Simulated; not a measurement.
# Mo16S31: the cost of one run

Computed with an electronic-structure code (DFT PBE, scalar-relativistic, plane waves, PAW, unless a step's input says otherwise).

**1. Starting point**

The structure is trigonal, space group P3m1 (No. 156). Conventional cell: a = 12.640 Å, b = 12.640 Å, c = 19.130 Å, α = 90.00°, β = 90.00°, γ = 120.00°. S (site symmetry 1) is surrounded by 3 Mo at 2.40 Å. S (site symmetry m) is surrounded by 3 Mo at 2.40 Å. S (site symmetry 3m) is surrounded by 3 Mo at 2.40 Å. Around Mo (site symmetry m) lie 5 S at 2.40 Å. Mo (site symmetry 1) is surrounded by 6 S at 2.40 Å. Around Mo (site symmetry m) lie 6 S at 2.40 Å. Only part of the 14 independent sites is listed.

Coordinates:

```xyz
47
Lattice="12.6400 0.0000 0.0000 -6.3200 10.9466 0.0000 0.0000 0.0000 19.1300" Properties=species:S:1:pos:R:3 pbc="T T T"
S     1.5800    0.9122    8.0000
S     0.0000    3.6489    8.0000
S    -1.5800    6.3855    8.0000
S    -3.1600    9.1221    8.0000
S     4.7400    0.9122    8.0000
S     3.1600    3.6489    8.0000
S     1.5800    6.3855    8.0000
S     0.0000    9.1221    8.0000
S     7.9000    0.9122    8.0000
S     6.3200    3.6489    8.0000
S     4.7400    6.3855    8.0000
S     3.1600    9.1221    8.0000
S    11.0600    0.9122    8.0000
S     9.4800    3.6489    8.0000
S     7.9000    6.3855    8.0000
S     6.3200    9.1221    8.0000
Mo    0.0000    0.0000    9.5650
Mo   -1.5800    2.7366    9.5650
Mo   -3.1600    5.4733    9.5650
Mo   -4.7400    8.2099    9.5650
Mo    3.1600    0.0000    9.5650
Mo    1.5800    2.7366    9.5650
Mo    0.0000    5.4733    9.5650
Mo   -1.5800    8.2099    9.5650
Mo    6.3200    0.0000    9.5650
Mo    4.7400    2.7366    9.5650
Mo    3.1600    5.4733    9.5650
Mo    1.5800    8.2099    9.5650
Mo    9.4800    0.0000    9.5650
Mo    7.9000    2.7366    9.5650
Mo    6.3200    5.4733    9.5650
Mo    4.7400    8.2099    9.5650
S     1.5800    0.9122   11.1300
S     0.0000    3.6489   11.1300
S    -1.5800    6.3855   11.1300
S    -3.1600    9.1221   11.1300
S     4.7400    0.9122   11.1300
S     3.1600    3.6489   11.1300
S     1.5800    6.3855   11.1300
S     0.0000    9.1221   11.1300
S     7.9000    0.9122   11.1300
S     6.3200    3.6489   11.1300
S     4.7400    6.3855   11.1300
S     3.1600    9.1221   11.1300
S    11.0600    0.9122   11.1300
S     9.4800    3.6489   11.1300
S     7.9000    6.3855   11.1300
```

**2. Relaxing the atoms: Mo16S31 defect cell, no spin**

Input file input.yaml:

```yaml
crystal:
  lattice:
    - [12.64, 0.0, 0.0]
    - [-6.32, 10.9465611038, 0.0]
    - [0.0, 0.0, 19.13]
  atoms:
    - { symbol: S, position: [0.1666666667, 0.0833333333, 0.4181913225] }
    - { symbol: S, position: [0.1666666667, 0.3333333333, 0.4181913225] }
    - { symbol: S, position: [0.1666666667, 0.5833333333, 0.4181913225] }
    - { symbol: S, position: [0.1666666667, 0.8333333333, 0.4181913225] }
    - { symbol: S, position: [0.4166666667, 0.0833333333, 0.4181913225] }
    - { symbol: S, position: [0.4166666667, 0.3333333333, 0.4181913225] }
    - { symbol: S, position: [0.4166666667, 0.5833333333, 0.4181913225] }
    - { symbol: S, position: [0.4166666667, 0.8333333333, 0.4181913225] }
    - { symbol: S, position: [0.6666666667, 0.0833333333, 0.4181913225] }
    - { symbol: S, position: [0.6666666667, 0.3333333333, 0.4181913225] }
    - { symbol: S, position: [0.6666666667, 0.5833333333, 0.4181913225] }
    - { symbol: S, position: [0.6666666667, 0.8333333333, 0.4181913225] }
    - { symbol: S, position: [0.9166666667, 0.0833333333, 0.4181913225] }
    - { symbol: S, position: [0.9166666667, 0.3333333333, 0.4181913225] }
    - { symbol: S, position: [0.9166666667, 0.5833333333, 0.4181913225] }
    - { symbol: S, position: [0.9166666667, 0.8333333333, 0.4181913225] }
    - { symbol: Mo, position: [0.0, 0.0, 0.5] }
    - { symbol: Mo, position: [0.0, 0.25, 0.5] }
    - { symbol: Mo, position: [0.0, 0.5, 0.5] }
    - { symbol: Mo, position: [0.0, 0.75, 0.5] }
    - { symbol: Mo, position: [0.25, 0.0, 0.5] }
    - { symbol: Mo, position: [0.25, 0.25, 0.5] }
    - { symbol: Mo, position: [0.25, 0.5, 0.5] }
    - { symbol: Mo, position: [0.25, 0.75, 0.5] }
    - { symbol: Mo, position: [0.5, 0.0, 0.5] }
    - { symbol: Mo, position: [0.5, 0.25, 0.5] }
    - { symbol: Mo, position: [0.5, 0.5, 0.5] }
    - { symbol: Mo, position: [0.5, 0.75, 0.5] }
    - { symbol: Mo, position: [0.75, 0.0, 0.5] }
    - { symbol: Mo, position: [0.75, 0.25, 0.5] }
    - { symbol: Mo, position: [0.75, 0.5, 0.5] }
    - { symbol: Mo, position: [0.75, 0.75, 0.5] }
    - { symbol: S, position: [0.1666666667, 0.0833333333, 0.5818086775] }
    - { symbol: S, position: [0.1666666667, 0.3333333333, 0.5818086775] }
    - { symbol: S, position: [0.1666666667, 0.5833333333, 0.5818086775] }
    - { symbol: S, position: [0.1666666667, 0.8333333333, 0.5818086775] }
    - { symbol: S, position: [0.4166666667, 0.0833333333, 0.5818086775] }
    - { symbol: S, position: [0.4166666667, 0.3333333333, 0.5818086775] }
    - { symbol: S, position: [0.4166666667, 0.5833333333, 0.5818086775] }
    - { symbol: S, position: [0.4166666667, 0.8333333333, 0.5818086775] }
    - { symbol: S, position: [0.6666666667, 0.0833333333, 0.5818086775] }
    - { symbol: S, position: [0.6666666667, 0.3333333333, 0.5818086775] }
    - { symbol: S, position: [0.6666666667, 0.5833333333, 0.5818086775] }
    - { symbol: S, position: [0.6666666667, 0.8333333333, 0.5818086775] }
    - { symbol: S, position: [0.9166666667, 0.0833333333, 0.5818086775] }
    - { symbol: S, position: [0.9166666667, 0.3333333333, 0.5818086775] }
    - { symbol: S, position: [0.9166666667, 0.5833333333, 0.5818086775] }
scf:
  occupations: { method: gaussian, width: 0.01 }
output:
  forces: true
  stress: false
  write_density: true
  write_potential: true
  elf: true
  volumetric_format: npy
kpoints:
  mp_grid: { grid: [3, 3, 1] }
efield:
  axis: 3
  dipole_correction: true
hamiltonian:
  xc: pbe
relax:
  f_tol: 0.02
  max_steps: 120
```

Command:

```bash
> dft run input.yaml --threads 4 --pin off --max-ram 11776MiB --backend cpu --events-out ev --progress --plain --runs-dir out
```

What time and memory should one allow on 4 threads of Intel Xeon at 2.70GHz, shared host?

About 6.9 min, with a peak of 8.7 GiB.
